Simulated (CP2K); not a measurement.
# C2H8OSSn (SMILES CS[CH2][SnH2][OH]): GFN1-xTB

Aim: the vertical electron affinity of C2H8OSSn at GFN1-xTB, from 2 runs. 

Program for the calculation: CP2K 2026.2.

3 further runs of the same task are left out: 1 that didn't finish, 2 set aside as unsound or not needed.

## Step 1: The structure to begin with

C2H8OSSn: 13 atoms, total charge 0, spin state singlet. As SMILES, `CS[CH2][SnH2][OH]`. The shape comes from a force field and isn't a relaxed structure. This is one conformer, not always the lowest.

Bond lengths: C1–S2 1.778 Å, S2–C3 1.824 Å, C3–Sn4 2.158 Å, Sn4–O5 1.957 Å, C1–H6 1.178 Å, C1–H7 1.072 Å, C1–H8 1.101 Å, C3–H9 1.152 Å, C3–H10 1.064 Å, Sn4–H11 1.730 Å, Sn4–H12 1.796 Å, O5–H13 0.973 Å. Some angles: C1–S2–C3 94.5°, S2–C3–Sn4 110.8°, C3–Sn4–O5 110.8°, S2–C1–H6 109.5°, S2–C1–H7 113.5°, S2–C1–H8 109.0°, S2–C3–H9 105.2°, S2–C3–H10 112.1°, Sn4–C3–H9 105.7°, Sn4–C3–H10 113.0°.

## Step 2: Energy and gradient at GFN1-xTB

molecule.xyz

```xyz
13

C     -1.869400     0.544900     1.102900
S     -0.224300     0.929800     1.657000
C      0.504300     0.881700    -0.014100
Sn     1.005600    -1.141300    -0.573000
O      1.965700    -1.174700    -2.277500
H     -2.262300     1.409200     0.406000
H     -1.935500    -0.387000     0.576400
H     -2.553500     0.574700     1.964600
H      1.508800     1.438000     0.078400
H     -0.108300     1.372000    -0.732900
H      1.856700    -1.928200     0.711100
H     -0.552100    -2.010600    -0.783700
H      2.684600    -0.543300    -2.100400
```

run.py

```python
import numpy as np
from ase.io import read
from ase.calculators.cp2k import CP2K

atoms = read("molecule.xyz")
atoms.set_cell([21.2, 19.4, 20.2])
atoms.center()
inp = """
&FORCE_EVAL
  METHOD QUICKSTEP
  &DFT
    &QS
      METHOD XTB
      EPS_DEFAULT 1.0E-10
      &XTB
        GFN_TYPE 1
        CHECK_ATOMIC_CHARGES F
      &END XTB
    &END QS
    &POISSON
      PERIODIC NONE
      POISSON_SOLVER ANALYTIC
    &END POISSON
    &SCF
      SCF_GUESS ATOMIC
      EPS_SCF 1.0E-07
      MAX_SCF 50
      &OT
        MINIMIZER DIIS
        PRECONDITIONER FULL_ALL
      &END OT
      &OUTER_SCF
        EPS_SCF 1.0E-07
        MAX_SCF 10
      &END OUTER_SCF
    &END SCF
    &PRINT
      &MOMENTS
        PERIODIC F
        REFERENCE COM
        MAX_MOMENT 1
      &END MOMENTS
      &MO_CUBES
        NLUMO 5
        NHOMO -1
        WRITE_CUBE F
      &END MO_CUBES
      &HIRSHFELD OFF
      &END HIRSHFELD
    &END PRINT
  &END DFT
  &SUBSYS
  &END SUBSYS
&END FORCE_EVAL
"""
calc = CP2K(command="cp2k.psmp -s", label="run", inp=inp, basis_set=None, basis_set_file=None, potential_file=None, pseudo_potential=None, xc=None, cutoff=None, max_scf=None, charge=None, uks=False,
            force_eval_method=None, print_level="LOW", poisson_solver=None, stress_tensor=False)
atoms.calc = calc
print("E / eV:", round(atoms.get_potential_energy(), 6))
forces = atoms.get_forces()
print(np.array2string(forces, precision=5, suppress_small=True))
print("largest force / (eV/A): %.4f" % np.linalg.norm(forces, axis=1).max())
```

The run is started by

```sh
$ OMP_NUM_THREADS=1 python run.py
```

What it wrote:

```text
E / eV: -527.409785
[[-1.81864  2.26675 -0.67463]
 [ 0.73368 -0.38367 -0.76521]
 [ 2.38234  0.77883  1.07146]
 [-1.78625 -0.5445   1.18393]
 [ 0.95322  0.67249  0.22677]
 [ 0.71323 -1.62542  1.03565]
 [-0.06611 -0.37169 -0.12394]
 [ 0.33016 -0.28285 -0.19283]
 [-1.62832 -0.69481 -0.23323]
 [-0.31234  0.30867 -0.36728]
 [-0.09057  0.19756 -0.49376]
 [ 1.15002  0.37972 -0.08102]
 [-0.56042 -0.70109 -0.58591]]
largest force / (eV/A): 2.9834
```

run.out:

```text
CP2K| version string:                                       CP2K version 2026.2
 CP2K| Input file name                                                   run.inp

[... 19 lines left out ...]
 *** WARNING in qs_kind_types.F:2330 :: Information provided in the input ***
[... 8 lines left out ...]
 *** WARNING in qs_kind_types.F:2330 :: Information provided in the input ***
[... 66 lines left out ...]
  Core Hamiltonian energy:                                    -19.54597857337460
[... 2 lines left out ...]
  DFTB3 3rd order energy:                                      -0.00020441939354
[... 5 lines left out ...]
  outer SCF iter =    1 RMS gradient =   0.79E-07 energy =        -19.3819538028
[... 3 lines left out ...]
 TB_DIPOLE| Ref. Point [Bohr]      21.10329334      17.85071584      19.01953816
[... 2 lines left out ...]
 TB_DIPOLE| Derivative [a.u.]       0.00000000       0.00000000       0.00000000
[... 35 lines left out ...]
 -------------------------------------------------------------------------------
```

Run time: 0.84 s. Hardware: 1 thread of Arm Neoverse V2, shared host.

## Step 3: The doublet anion at the same level

molecule.xyz is that of step 2.

cp2k_ase.py

```python
import numpy as np
from ase.io import read
from ase.calculators.cp2k import CP2K

atoms = read("molecule.xyz")
atoms.set_cell([21.2, 19.4, 20.2])
atoms.center()
inp = """
&FORCE_EVAL
 METHOD QS
 &DFT
  CHARGE -1
  MULTIPLICITY 2
  UNRESTRICTED_KOHN_SHAM T
  &QS
   METHOD XTB
   EPS_DEFAULT 1.0E-10
   &XTB
    GFN_TYPE 1
    CHECK_ATOMIC_CHARGES F
   &END XTB
  &END QS
  &POISSON
   PERIODIC NONE
   POISSON_SOLVER ANALYTIC
  &END POISSON
  # self-consistent field
  &SCF
   SCF_GUESS ATOMIC
   EPS_SCF 1.0E-07
   MAX_SCF 150
   &DIAGONALIZATION
    ALGORITHM STANDARD
   &END DIAGONALIZATION
   &MIXING
    METHOD BROYDEN_MIXING
    ALPHA 0.2
    NBUFFER 8
   &END MIXING
  &END SCF
  &PRINT
   &MOMENTS
    PERIODIC F
    REFERENCE COM
    MAX_MOMENT 1
   &END MOMENTS
   &MO ON
    ENERGIES T
    OCCUPATION_NUMBERS T
    NDIGITS 6
    &EACH
     QS_SCF 0
    &END EACH
    ADD_LAST NUMERIC
   &END MO
   &HIRSHFELD OFF
   &END HIRSHFELD
  &END PRINT
 &END DFT
 # structure
 &SUBSYS
 &END SUBSYS
&END FORCE_EVAL
"""
calc = CP2K(command="cp2k.psmp -s", label="molecule", inp=inp, basis_set=None, basis_set_file=None, potential_file=None, pseudo_potential=None, xc=None, cutoff=None, max_scf=None, charge=None, uks=False,
            force_eval_method=None, print_level="LOW", poisson_solver=None, stress_tensor=False)
atoms.calc = calc
print("E / eV:", round(atoms.get_potential_energy(), 6))
forces = atoms.get_forces()
print(np.array2string(forces, precision=5, suppress_small=True))
print("largest force / (eV/A): %.4f" % np.linalg.norm(forces, axis=1).max())
```

The run is started by

```sh
$ OMP_NUM_THREADS=1 python cp2k_ase.py
```

What it wrote:

```text
E / eV: -531.312713
[[-1.69497  2.14072 -0.80745]
 [ 0.46825  0.53783  0.84866]
 [ 1.38676  2.13195  1.48576]
 [-0.55084  0.05731  0.36978]
 [ 2.53571  0.03801 -3.45166]
 [ 0.61896 -1.57004  0.96711]
 [-0.12842 -0.52687 -0.24466]
 [ 0.28133 -0.30178 -0.17523]
 [-1.68103 -0.96046 -0.28089]
 [-0.27403  0.48729 -0.45174]
 [ 0.13146 -1.04949  1.5458 ]
 [-0.40139 -0.39248  0.40727]
 [-0.69178 -0.59198 -0.21274]]
largest force / (eV/A): 4.2831
```

molecule.out:

```text
CP2K| version string:                                       CP2K version 2026.2
 CP2K| Input file name                                              molecule.inp

[... 22 lines left out ...]
 *** WARNING in qs_kind_types.F:2330 :: Information provided in the input ***
[... 57 lines left out ...]
  Step     Update method      Time    Convergence         Total energy    Change
[... 88 lines left out ...]
  Repulsive potential energy:                                   0.11855515788090
[... 2 lines left out ...]
  Dispersion energy:                                           -0.00500529501401
[... 5 lines left out ...]
 TB_DIPOLE| Ref. Point [Bohr]      21.10329334      17.85071584      19.01953816
[... 2 lines left out ...]
 TB_DIPOLE| Derivative [a.u.]       0.00000000       0.00000000       0.00000000
[... 49 lines left out ...]
 -------------------------------------------------------------------------------
```

Wall time 0.86 s (1 thread of Arm Neoverse V2, shared host).

## Step 4: What came out

At GFN1-xTB:

```
                                                   quantity          value
                             singlet C2H8OSSn: total energy   -19.38195 Eh
singlet C2H8OSSn: dipole moment (from atomic charges alone)         2.08 D
                              singlet C2H8OSSn: HOMO energy      -10.68 eV
                        singlet C2H8OSSn: dispersion energy  -13.14 kJ/mol
                                doublet anion: total energy   -19.52538 Eh
          doublet anion: HOMO energy (highest over α and β)       -1.15 eV
                           doublet anion: dispersion energy  -13.14 kJ/mol
          vertical electron affinity (to the doublet anion)       3.903 eV
```

In words: At fixed nuclei the extra electron is bound by 3.90 eV (377 kJ/mol). A minimal valence basis can't be trusted even for the sign of an electron affinity. No empirical shift is applied, and without it xTB methods put this difference several eV too high. The dipole (singlet C2H8OSSn) comes from point charges on the atoms alone, without atomic dipoles, so it is partial.
